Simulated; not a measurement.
# Ti6C: what a guessed cell relaxes into, part 2 of 3

Where does this trial cell of Ti6C go when cell and atoms are let free?

DFT PBE, scalar-relativistic, plane waves, PAW. The steps go on from the part before.

## 3. Coarse relaxation

File input.yaml:

```yaml
crystal:
  lattice:
    - [4.64736794, 0.0, 0.0]
    - [0.0, 4.64736794, 0.0]
    - [0.0, 0.0, 4.64736794]
  atoms:
    - { symbol: Ti, position: [0.207, 0.5, 0.5] }
    - { symbol: Ti, position: [0.5, 0.207, 0.5] }
    - { symbol: Ti, position: [0.793, 0.5, 0.5] }
    - { symbol: Ti, position: [0.5, 0.793, 0.5] }
    - { symbol: Ti, position: [0.5, 0.5, 0.207] }
    - { symbol: Ti, position: [0.5, 0.5, 0.793] }
    - { symbol: C, position: [0.0, 0.0, 0.0] }
basis:
  ecutwfc: 420
kpoints:
  mp_grid: { grid: [4, 4, 4] }
hamiltonian:
  xc: pbe
scf:
  occupations: { method: gaussian, width: 0.1 }
  lower_state_search: "off"
output:
  forces: true
  stress: true
  eigenvalues: true
relax:
  adjacent_minimum: "off"
  f_tol: 0.04
  max_steps: 70
  cell: { stress_tol: 0.4 }
```

Started as:

```
dft run input.yaml --threads 1 --pin off --max-ram 2048MiB --backend cpu --events-out ev --progress --plain --runs-dir out
```

Standard output:

```text
Warning: RAYON_NUM_THREADS=1 ignored (pool sized by the plan → 1); use --threads N
Engine: dft, aarch64-unknown-linux-gnu
Pseudopotentials: kind: paw
Pseudopotential: Ti, paw, valence charge 12, recommended cutoff 420 eV (normal), Ti.paw
Pseudopotential: C, paw, valence charge 4, recommended cutoff 420 eV (normal), C.paw
Functional definition: PBE
  parameter kappa = 0.804
  parameter beta = 0.06672455060314922
  exchange = pbe_x(kappa = kappa, mu = beta*pi^2/3)
  correlation = pbe_c(beta = beta)
Crystal: 7 atoms, lattice volume = 100.374 Å³
Basis set: ecut = 420 eV, 1935 PW (Γ), exchange–correlation on 64×64×64 points (8 copies of the dense FFT grid, shifted against one another)
Bands: 46, of which v1, the nominal top of the filled ones, is band 38 counted from 1 (37 counted from 0)
Symmetry: 48 space group operations
Space group: Pm-3m (ITA 221), of the structure as read, at distance tolerance 4.6e-5 Å
k-points: 10 of 64
Non-local potential: Ti, projectors of the file, l = 0: 3, l = 1: 2, l = 2: 3, l = 3: 1
Non-local potential: C, projectors of the file, l = 0: 2, l = 1: 2, l = 2: 1
PAW form: soft (Blöchl's): semilocal exchange-correlation on the pseudo side does not see the compensation charge
PAW one-centre angular grid: Ti, 590 points (default); XC on 64 Gauss nodes
PAW one-centre angular grid: C, 110 points (default); XC on 64 Gauss nodes
Initial density: superposition of atomic densities (neutral atoms: chi_scale 0, normalization atom), corrected by the library's trained network
Initial wavefunctions: pseudopotential atomic-orbital guess
Functional: x = pbe(κ = 0.804, μ = 0.2195149727645171), c = pbe(β = 0.06672455060314922)
SCF iter   1: F=—  HF=-15208.481953 eV  |F-HF|=—  |Δ(HF+E_count)|=         —  Δρ=5.35e-2  dr2=3.65e0  ethr=1.77e-3  ⟨swp⟩=5.2  Hψ=1770  notcnv=0
preconditioner: auto → LDOS  [metal: Δε(μ)=0.096 eV  Ē_g=4.022 eV  σ=0.100 eV  W_gap=0.47  n_scr=26 (ndim 8)  ℏωp=19.6 eV  f_vac=0.015  D(μ)=6.14/eV (n_scr^D=80)  β→1.0]
SCF iter   2: F=—  HF=-15208.451787 eV  |F-HF|=—  |Δ(HF+E_count)|=   3.02e-2  Δρ=4.04e-2  dr2=4.04e0  ethr=1.77e-3  ⟨swp⟩=2.8  Hψ=768  notcnv=0  defer=14
preconditioner: auto → Kerker (q_TF=auto, 2.605 Å⁻¹)  [metal: Δε(μ)=0.026 eV  Ē_g=3.913 eV  σ=0.100 eV  W_gap=0.15  n_scr=26 (ndim 8)  ℏωp=19.6 eV  f_vac=0.002  D(μ)=9.05/eV (n_scr^D=92)  β→0.5]
SCF iter   3: F=—  HF=-15208.025060 eV  |F-HF|=—  |Δ(HF+E_count)|=   4.27e-1  Δρ=1.13e-2  dr2=8.55e-2  ethr=1.77e-3  ⟨swp⟩=2.8  Hψ=734  notcnv=0  defer=13
SCF iter   4: F=—  HF=-15208.023745 eV  |F-HF|=—  |Δ(HF+E_count)|=   1.32e-3  Δρ=3.11e-3  dr2=9.10e-3  ethr=1.13e-4  ⟨swp⟩=1.8  Hψ=574  notcnv=0  defer=11
SCF iter   5: F=—  HF=-15208.024761 eV  |F-HF|=—  |Δ(HF+E_count)|=   1.02e-3  Δρ=8.90e-4  dr2=5.53e-4  ethr=1.20e-5  ⟨swp⟩=2.0  Hψ=576  notcnv=0  defer=11
SCF iter   6: F=—  HF=-15208.024988 eV  |F-HF|=—  |Δ(HF+E_count)|=   2.28e-4  Δρ=1.78e-4  dr2=5.82e-5  ethr=7.28e-7  ⟨swp⟩=2.0  Hψ=585  notcnv=0  defer=11
SCF iter   7: F=—  HF=-15208.024017 eV  |F-HF|=—  |Δ(HF+E_count)|=   9.72e-4  Δρ=5.11e-5  dr2=2.70e-6  ethr=7.66e-8  ⟨swp⟩=2.0  Hψ=576  notcnv=0  defer=13
SCF iter   8: F=—  HF=-15208.024017 eV  |F-HF|=—  |Δ(HF+E_count)|=   6.29e-7  Δρ=1.02e-5  dr2=1.19e-7  ethr=3.56e-9  ⟨swp⟩=2.0  Hψ=587  notcnv=0  defer=13
SCF iter   9: F=-15208.024017 eV  HF=-15208.024017 eV  |F-HF|=9.24e-10  |Δ(HF+E_count)|=   5.65e-8  Δρ=2.49e-6  dr2=8.26e-9  ethr=1.32e-10  ⟨swp⟩=9.2  Hψ=1639  notcnv=0
SCF 1 converged in 9 iterations: F = -15208.024017 eV  dr2 = 8.26e-9
relax step   1: F+E_penalty+E_count = -15208.02401733 eV  Δ(F+E_penalty+E_count) = +0.000e0 eV  max|allowed force component| = 1.425e1 eV/Å  Δτ_max = 0.0000 Å  P = +92.534 GPa  Ω = 100.374 Å³  (9 SCF iters, dr2 threshold 1.00e-7 eV, accepted)
Crystal: 7 atoms, lattice volume = 116.019 Å³
Basis set: ecut = 420 eV, 2301 PW (Γ), exchange–correlation on 64×64×64 points (8 copies of the dense FFT grid, shifted against one another)
Initial density: handed on by an earlier stage of this run
Initial wavefunctions: those handed on with the density
SCF iter   1: F=—  HF=-15221.556169 eV  |F-HF|=—  |Δ(HF+E_count)|=         —  Δρ=8.52e-2  dr2=2.77e1  ethr=3.10e-3  ⟨swp⟩=7.6  Hψ=1765  notcnv=0
preconditioner: auto → Kerker (q_TF=auto, 2.543 Å⁻¹)  [metal: Δε(μ)=0.063 eV  Ē_g=3.563 eV  σ=0.100 eV  W_gap=0.33  n_scr=26 (ndim 8)  ℏωp=18.2 eV  f_vac=0.008  D(μ)=6.79/eV (n_scr^D=80)]
SCF iter   2: F=—  HF=-15219.188163 eV  |F-HF|=—  |Δ(HF+E_count)|=    2.37e0  Δρ=4.97e-2  dr2=1.09e1  ethr=3.10e-3  ⟨swp⟩=3.1  Hψ=789  notcnv=0  defer=14
SCF iter   3: F=—  HF=-15217.681578 eV  |F-HF|=—  |Δ(HF+E_count)|=    1.51e0  Δρ=7.82e-3  dr2=1.52e-1  ethr=3.10e-3  ⟨swp⟩=3.4  Hψ=927  notcnv=0  defer=15
SCF iter   4: F=—  HF=-15217.669559 eV  |F-HF|=—  |Δ(HF+E_count)|=   1.20e-2  Δρ=3.28e-3  dr2=2.65e-2  ethr=2.00e-4  ⟨swp⟩=2.6  Hψ=732  notcnv=0  defer=14
SCF iter   5: F=—  HF=-15217.668395 eV  |F-HF|=—  |Δ(HF+E_count)|=   1.16e-3  Δρ=1.01e-3  dr2=1.75e-3  ethr=3.49e-5  ⟨swp⟩=2.5  Hψ=636  notcnv=0  defer=14
SCF iter   6: F=—  HF=-15217.668890 eV  |F-HF|=—  |Δ(HF+E_count)|=   4.95e-4  Δρ=2.93e-4  dr2=1.43e-4  ethr=2.31e-6  ⟨swp⟩=2.0  Hψ=574  notcnv=0  defer=14
SCF iter   7: F=—  HF=-15217.668296 eV  |F-HF|=—  |Δ(HF+E_count)|=   5.94e-4  Δρ=9.59e-5  dr2=9.96e-6  ethr=1.88e-7  ⟨swp⟩=2.0  Hψ=654  notcnv=0  defer=14
SCF iter   8: F=—  HF=-15217.668303 eV  |F-HF|=—  |Δ(HF+E_count)|=   6.33e-6  Δρ=2.81e-5  dr2=9.20e-7  ethr=1.31e-8  ⟨swp⟩=2.5  Hψ=742  notcnv=0  defer=14
SCF iter   9: F=-15217.668303 eV  HF=-15217.668303 eV  |F-HF|=1.61e-8  |Δ(HF+E_count)|=   2.36e-7  Δρ=7.67e-6  dr2=6.37e-8  ethr=9.21e-10  ⟨swp⟩=10.7  Hψ=2290  notcnv=0
SCF 2 converged in 9 iterations: F = -15217.668303 eV  dr2 = 6.37e-8
relax step   2: F+E_penalty+E_count = -15217.66830280 eV  Δ(F+E_penalty+E_count) = -9.644e0 eV  max|allowed force component| = 6.779e0 eV/Å  Δτ_max = 0.0495 Å  P = +49.245 GPa  Ω = 116.019 Å³  energy of the carried Pulay correction = -2.579e-2 eV  (9 SCF iters, dr2 threshold 7.00e-7 eV, accepted)
Crystal: 7 atoms, lattice volume = 133.080 Å³
Basis set: ecut = 420 eV, 2553 PW (Γ), exchange–correlation on 64×64×64 points (8 copies of the dense FFT grid, shifted against one another)
SCF iter   1: F=—  HF=-15225.233514 eV  |F-HF|=—  |Δ(HF+E_count)|=         —  Δρ=6.81e-2  dr2=2.09e1  ethr=3.10e-3  ⟨swp⟩=8.6  Hψ=1970  notcnv=0
preconditioner: auto → LDOS  [metal: Δε(μ)=0.054 eV  Ē_g=3.077 eV  σ=0.100 eV  W_gap=0.28  n_scr=32 (ndim 8)  ℏωp=17.0 eV  f_vac=0.011  D(μ)=5.38/eV (n_scr^D=32)  β→1.0]
SCF iter   2: F=—  HF=-15223.317170 eV  |F-HF|=—  |Δ(HF+E_count)|=    1.92e0  Δρ=3.11e-2  dr2=3.37e0  ethr=3.10e-3  ⟨swp⟩=3.7  Hψ=1093  notcnv=0  defer=14
preconditioner: auto → Kerker (q_TF=auto, 2.485 Å⁻¹)  [metal: Δε(μ)=0.107 eV  Ē_g=2.975 eV  σ=0.100 eV  W_gap=0.49  n_scr=32 (ndim 8)  ℏωp=17.0 eV  f_vac=0.005  D(μ)=7.04/eV (n_scr^D=80)  β→0.5]
SCF iter   3: F=—  HF=-15222.910851 eV  |F-HF|=—  |Δ(HF+E_count)|=   4.06e-1  Δρ=8.22e-3  dr2=1.05e-1  ethr=3.10e-3  ⟨swp⟩=2.6  Hψ=753  notcnv=0  defer=11
SCF iter   4: F=—  HF=-15222.918226 eV  |F-HF|=—  |Δ(HF+E_count)|=   7.37e-3  Δρ=3.51e-3  dr2=2.85e-2  ethr=1.38e-4  ⟨swp⟩=2.3  Hψ=627  notcnv=0  defer=9
SCF iter   5: F=—  HF=-15222.917597 eV  |F-HF|=—  |Δ(HF+E_count)|=   6.28e-4  Δρ=1.07e-3  dr2=2.46e-3  ethr=3.76e-5  ⟨swp⟩=2.0  Hψ=579  notcnv=0  defer=9
SCF iter   6: F=—  HF=-15222.917707 eV  |F-HF|=—  |Δ(HF+E_count)|=   1.09e-4  Δρ=2.89e-4  dr2=2.93e-4  ethr=3.24e-6  ⟨swp⟩=2.0  Hψ=591  notcnv=0  defer=9
SCF iter   7: F=—  HF=-15222.917224 eV  |F-HF|=—  |Δ(HF+E_count)|=   4.82e-4  Δρ=1.17e-4  dr2=3.25e-5  ethr=3.86e-7  ⟨swp⟩=2.1  Hψ=680  notcnv=0  defer=9
SCF iter   8: F=—  HF=-15222.917235 eV  |F-HF|=—  |Δ(HF+E_count)|=   1.02e-5  Δρ=3.65e-5  dr2=3.66e-6  ethr=4.28e-8  ⟨swp⟩=2.1  Hψ=589  notcnv=0  defer=9
SCF iter   9: F=-15222.917236 eV  HF=-15222.917236 eV  |F-HF|=7.01e-8  |Δ(HF+E_count)|=   8.33e-7  Δρ=9.75e-6  dr2=1.45e-7  ethr=9.21e-10  ⟨swp⟩=11.0  Hψ=2387  notcnv=0
SCF 3 converged in 9 iterations: F = -15222.917236 eV  dr2 = 1.45e-7
relax step   3: F+E_penalty+E_count = -15222.91723558 eV  Δ(F+E_penalty+E_count) = -5.249e0 eV  max|allowed force component| = 2.749e0 eV/Å  Δτ_max = 0.0451 Å  P = +26.528 GPa  Ω = 133.080 Å³  energy of the carried Pulay correction = -5.002e-2 eV  (9 SCF iters, dr2 threshold 7.00e-7 eV, accepted)
[... from here on, the SCF cycles and remarks between the steps are left out ...]
relax step   4: F+E_penalty+E_count = -15225.37634852 eV  Δ(F+E_penalty+E_count) = -2.459e0 eV  max|allowed force component| = 1.376e0 eV/Å  Δτ_max = 0.0302 Å  P = +10.481 GPa  Ω = 151.617 Å³  energy of the carried Pulay correction = -7.270e-2 eV  (10 SCF iters, dr2 threshold 7.00e-7 eV, accepted)
relax step   5: F+E_penalty+E_count = -15226.06337127 eV  Δ(F+E_penalty+E_count) = -6.870e-1 eV  max|allowed force component| = 6.573e-1 eV/Å  Δτ_max = 0.0287 Å  P = +0.014 GPa  Ω = 167.221 Å³  energy of the carried Pulay correction = -8.944e-2 eV  (8 SCF iters, dr2 threshold 7.00e-7 eV, accepted)
relax step   6: F+E_penalty+E_count = -15226.09028678 eV  Δ(F+E_penalty+E_count) = -2.692e-2 eV  max|allowed force component| = 3.818e-1 eV/Å  Δτ_max = 0.0088 Å  P = -0.917 GPa  Ω = 168.752 Å³  energy of the carried Pulay correction = -9.098e-2 eV  (7 SCF iters, dr2 threshold 7.00e-7 eV, accepted)
relax step   7: F+E_penalty+E_count = -15226.10706351 eV  Δ(F+E_penalty+E_count) = -1.678e-2 eV  max|allowed force component| = 9.121e-2 eV/Å  Δτ_max = 0.0109 Å  P = +0.097 GPa  Ω = 167.577 Å³  energy of the carried Pulay correction = -8.980e-2 eV  (7 SCF iters, dr2 threshold 7.00e-7 eV, accepted)
relax step   8: F+E_penalty+E_count = -15226.10762082 eV  Δ(F+E_penalty+E_count) = -5.573e-4 eV  max|allowed force component| = 1.475e-2 eV/Å  Δτ_max = 0.0022 Å  P = -0.010 GPa  Ω = 167.626 Å³  energy of the carried Pulay correction = -8.985e-2 eV  (5 SCF iters, dr2 threshold 5.20e-7 eV, accepted)
relax step   9: F+E_penalty+E_count = -15226.92947260 eV  Δ(F+E_penalty+E_count) = -8.219e-1 eV  max|allowed force component| = 1.121e-1 eV/Å  Δτ_max = 0.0000 Å  P = +7.087 GPa  Ω = 167.626 Å³  stress off target by 7.09e0 GPa  SCF on the basis re-selected at this cell (its energy is not comparable with the rows above)  (8 SCF iters)
relax step  10: F+E_penalty+E_count = -15227.34112718 eV  Δ(F+E_penalty+E_count) = -4.117e-1 eV  max|allowed force component| = 6.441e-3 eV/Å  Δτ_max = 0.0012 Å  P = +2.793 GPa  Ω = 181.572 Å³  energy of the carried Pulay correction = -6.593e-3 eV  (8 SCF iters, dr2 threshold 7.00e-7 eV, accepted)
relax step  11: F+E_penalty+E_count = -15227.43224505 eV  Δ(F+E_penalty+E_count) = -9.112e-2 eV  max|allowed force component| = 8.673e-3 eV/Å  Δτ_max = 0.0023 Å  P = +0.316 GPa  Ω = 192.018 Å³  energy of the carried Pulay correction = -1.411e-2 eV  (7 SCF iters, dr2 threshold 7.00e-7 eV, accepted)
iter 1 solved again at ethr=2.07e-6 eV; its pass at ethr=3.10e-3 eV (dr2=1.57e-3 eV) is discarded
SCF iter   1: F=—  HF=-15227.439450 eV  |F-HF|=—  |Δ(HF+E_count)|=         —  Δρ=4.79e-4  dr2=2.14e-4  ethr=2.07e-6  ⟨swp⟩=3.3  Hψ=2844  notcnv=0
preconditioner: auto → LDOS  [metal: Δε(μ)=0.051 eV  Ē_g=2.225 eV  σ=0.100 eV  W_gap=0.27  n_scr=32 (ndim 8)  ℏωp=14.2 eV  f_vac=0.025  D(μ)=10.26/eV (n_scr^D=92)  β→1.0]
SCF iter   2: F=—  HF=-15227.443539 eV  |F-HF|=—  |Δ(HF+E_count)|=   4.09e-3  Δρ=1.01e-4  dr2=4.70e-5  ethr=2.81e-7  ⟨swp⟩=2.1  Hψ=600  notcnv=0
SCF iter   3: F=—  HF=-15227.442588 eV  |F-HF|=—  |Δ(HF+E_count)|=   9.51e-4  Δρ=2.61e-5  dr2=1.57e-6  ethr=6.19e-8  ⟨swp⟩=2.0  Hψ=772  notcnv=0
SCF iter   4: F=—  HF=-15227.442596 eV  |F-HF|=—  |Δ(HF+E_count)|=   8.16e-6  Δρ=1.01e-5  dr2=1.57e-7  ethr=2.07e-9  ⟨swp⟩=2.3  Hψ=646  notcnv=0
SCF iter   5: F=—  HF=-15227.442596 eV  |F-HF|=—  |Δ(HF+E_count)|=   5.54e-8  Δρ=4.43e-6  dr2=3.85e-8  ethr=2.06e-10  ⟨swp⟩=3.0  Hψ=975  notcnv=0
SCF iter   6: F=-15227.442596 eV  HF=-15227.442596 eV  |F-HF|=7.95e-10  |Δ(HF+E_count)|=   2.51e-9  Δρ=9.31e-7  dr2=2.14e-9  ethr=5.89e-12  ⟨swp⟩=3.4  Hψ=1644  notcnv=0
SCF 12 converged in 6 iterations: F = -15227.442596 eV  dr2 = 2.14e-9
relax step  12: F+E_penalty+E_count = -15227.44259599 eV  Δ(F+E_penalty+E_count) = -1.035e-2 eV  max|allowed force component| = 8.062e-3 eV/Å  Δτ_max = 0.0000 Å  P = +0.321 GPa  Ω = 192.018 Å³  stress off target by 3.21e-1 GPa  SCF on the basis re-selected at this cell (its energy is not comparable with the rows above)  (6 SCF iters)
basis re-selected at this cell: Δ(F+E_penalty+E_count) = -1.035e-2 eV, ΔP = +0.005 GPa vs the last step (what re-selecting the basis moved, of the pressure what is left beyond the Pulay correction that the steps carried, after the strain that the cell walked since its last selection, with what the two solves' SCF thresholds leave and, on support functions, any second-order correction that the steps lacked; it is no measure of the basis error at this ecutwfc). This SCF's stress stands 3.21e-1 GPa from its target on what of the cell is left free (relax.cell.stress_tol is 4.00e-1 GPa) and its largest allowed force component is 8.06e-3 eV/Å (relax.f_tol is 4.00e-2 eV/Å): within both
SCF converged after 6 iterations
Free energy (F): -15227.442596 eV
Harris-Foulkes:  -15227.442596 eV  (|F-HF|=7.95e-10)
Internal energy: -15227.391299 eV  (E = F + TS)
E sigma→0 (E₀):  -15227.416947 eV
Entropy (-TS):   -0.051297 eV (-7.328 meV/atom)
Fermi energy:    5.650782 eV
--- Per-component energies (eV) ---
  E_band       = -1466.842198
  E_kinetic    = 1731.639687
  E_local      = -9875.224925  (includes V_loc(G=0)·N_el)
  E_nonlocal   = 106.472592
  E_hartree    = 4203.055317
  E_xc         = -621.279815
  E_vxc        = -775.665765  (∫ρ·V_xc dr)
  E_paw        = -6401.857264  (= ΣΔE_a)
  E_vpaw       = -1060.179885  (= ΣTr[D̂ρ^β])
  E_aug_tail   = 0.000748  (compensation charges beyond the density's cutoff)
  E_ewald      = -4370.197640
  E_smearing   = -0.051297  (= −TS)
  E_closure    = 0.000000  (closes the sum)
  Σ components = -15227.442596   (vs F -15227.442596, Δ=0.00e0)
--- Forces (eV/Å), atoms counted from 1 ---
  atom   1  Ti    -0.00806201     0.00000000     0.00000000
  atom   2  Ti     0.00000000    -0.00806201     0.00000000
  atom   3  Ti     0.00806201    -0.00000000    -0.00000000
  atom   4  Ti     0.00000000     0.00806201    -0.00000000
  atom   5  Ti    -0.00000000    -0.00000000    -0.00806201
  atom   6  Ti     0.00000000     0.00000000     0.00806201
  atom   7  C     -0.00000000     0.00000000    -0.00000000
  max |Σ_I F_I| component: 1.56e-17 eV/Å
--- Stress (GPa, compression-positive) ---
        0.320976      -0.000000       0.000000
       -0.000000       0.320976       0.000000
       -0.000000       0.000000       0.320976
  P = ⅓ Tr σ = 0.3210 GPa (3.210 kbar)
--- Band table (eV; the first three rows and the last of 10) ---
  k-point 0: bands = ["-51.1908", "-51.0626", "-51.0626", "-50.1301", "-50.1301", "-50.1301", "-28.9989", "-28.4503", "-28.4503", "-27.3230", "-27.3230", "-27.3230", "-27.2223", "-27.2223", "-27.2223", "-26.8775", "-26.8775", "-26.8775", "-26.4860", "-26.4860", "-26.4860", "-25.2160", "-25.2160", "-25.2160", "-2.5843", "1.7673", "3.1099", "4.0002", "4.0002", "4.0002", "4.7223", "4.7223", "5.2445", "5.2445", "5.2445", "5.2610", "5.2610", "5.2610", "5.5422", "5.5422", "5.5422", "6.0621", "6.6560", "6.6560", "7.3194", "7.3194"]
  k-point 1: bands = ["-51.1759", "-51.0794", "-51.0626", "-50.1301", "-50.1301", "-50.1283", "-28.9388", "-28.5343", "-28.4503", "-27.3210", "-27.3210", "-27.2947", "-27.2515", "-27.2515", "-27.2223", "-26.8776", "-26.8066", "-26.8066", "-26.5329", "-26.5329", "-26.4860", "-25.2226", "-25.2129", "-25.2129", "-2.5708", "1.9714", "3.2396", "3.8424", "4.1191", "4.1191", "4.4931", "4.8793", "4.8793", "4.9799", "5.2056", "5.2056", "5.2187", "5.4668", "5.4823", "5.9737", "5.9737", "6.1354", "6.2959", "6.5530", "6.8391", "6.8602"]
  k-point 2: bands = ["-51.1523", "-51.1050", "-51.0626", "-50.1301", "-50.1301", "-50.1264", "-28.8376", "-28.6577", "-28.4503", "-27.3170", "-27.3170", "-27.2777", "-27.2777", "-27.2679", "-27.2223", "-26.8776", "-26.6948", "-26.6948", "-26.6255", "-26.6255", "-26.4860", "-25.2292", "-25.2098", "-25.2098", "-2.5571", "2.2314", "3.3899", "3.5968", "4.4158", "4.4158", "4.4705", "4.4705", "4.4809", "5.1576", "5.1576", "5.1913", "5.3256", "5.4060", "5.5926", "5.8199", "6.1936", "6.2553", "6.3545", "6.4805", "6.4805", "6.6942"]
  k-point 9: bands = ["-51.1050", "-51.1050", "-51.1050", "-50.2321", "-50.0798", "-50.0798", "-28.6500", "-28.6500", "-28.6500", "-27.4440", "-27.4440", "-27.4440", "-27.0775", "-27.0775", "-27.0775", "-26.6999", "-26.6999", "-26.6999", "-26.6403", "-26.6403", "-26.6403", "-25.6946", "-25.0282", "-25.0282", "-2.5329", "3.8291", "3.8291", "3.8291", "3.9323", "4.5015", "4.5015", "4.5015", "4.6743", "4.9895", "4.9895", "4.9895", "5.4971", "5.4971", "5.4971", "5.9148", "5.9148", "5.9148", "6.0912", "6.0912", "6.0912", "6.2950"]
--- Relaxed structure (10 steps of the walk, 10 accepted, 2 SCFs on fresh bases) ---
  F+E_penalty+E_count = -15227.44259599 eV   max|allowed force component| = 8.062e-3 eV/Å   (the final SCF, on the basis selected at the relaxed cell)
  cell:  # Å, volume = 192.0176 Å³
    - [5.769174095075845, 4.8168310379934925e-33, 7.156033449613823e-33]
    - [6.485970323129095e-33, 5.769174095075845, -2.567906592516315e-34]
    - [1.2498482868263e-33, 1.2839532962581571e-33, 5.769174095075845]
  atoms:
    - { symbol: Ti, position: [0.16945367500061959, 0.5, 0.5] }
    - { symbol: Ti, position: [0.5, 0.16945367500061959, 0.5] }
    - { symbol: Ti, position: [0.8305463249993803, 0.5, 0.5] }
    - { symbol: Ti, position: [0.5, 0.8305463249993803, 0.5] }
    - { symbol: Ti, position: [0.5, 0.5, 0.16945367500061959] }
    - { symbol: Ti, position: [0.5, 0.5, 0.8305463249993803] }
    - { symbol: C, position: [5.3324299393705935e-20, -3.466079460590706e-19, 4.799186945433299e-19] }
```

Wall time 55 s (1 thread of Arm Neoverse V1, shared host); peak memory 0.43 GiB.

The steps of the relaxation:

```
step  E - E(step 1) (eV/cell)  largest force component (eV/Å)  pressure (GPa)  volume (Å³)
   1                   0.0000                         14.2548           92.53       100.37
   2                  -9.6443                          6.7794           49.25       116.02
   3                 -14.8932                          2.7495           26.53       133.08
   4                 -17.3523                          1.3763           10.48       151.62
   5                 -18.0394                          0.6573            0.01       167.22
   6                 -18.0663                          0.3818           -0.92       168.75
   7                 -18.0830                          0.0912            0.10       167.58
   8                 -18.0836                          0.0147           -0.01       167.63
   9                 -18.9055                          0.1121            7.09       167.63
  10                 -19.3171                          0.0064            2.79       181.57
  11                 -19.4082                          0.0087            0.32       192.02
  12                 -19.4186                          0.0081            0.32       192.02
```

Step 1 is the start. Steps 9, 12 each repeat the geometry before them on a plane-wave basis chosen anew, so the energy can jump there without any move.

|  | before | after | change |
| --- | --- | --- | --- |
| a (Å) | 4.647 | 5.769 | +24.1 % |
| b (Å) | 4.647 | 5.769 | +24.1 % |
| c (Å) | 4.647 | 5.769 | +24.1 % |
| volume (Å³/atom) | 14.34 | 27.43 | +91.3 % |
| shortest distance (Å) | 1.924 | 1.955 | +1.6 % |
| space group (0.01 Å) | Pm-3m | Pm-3m | same |

Forces and stress were held to the start's 48 operations: a distortion of lower symmetry was not tested.

[end of part 2 of 3]
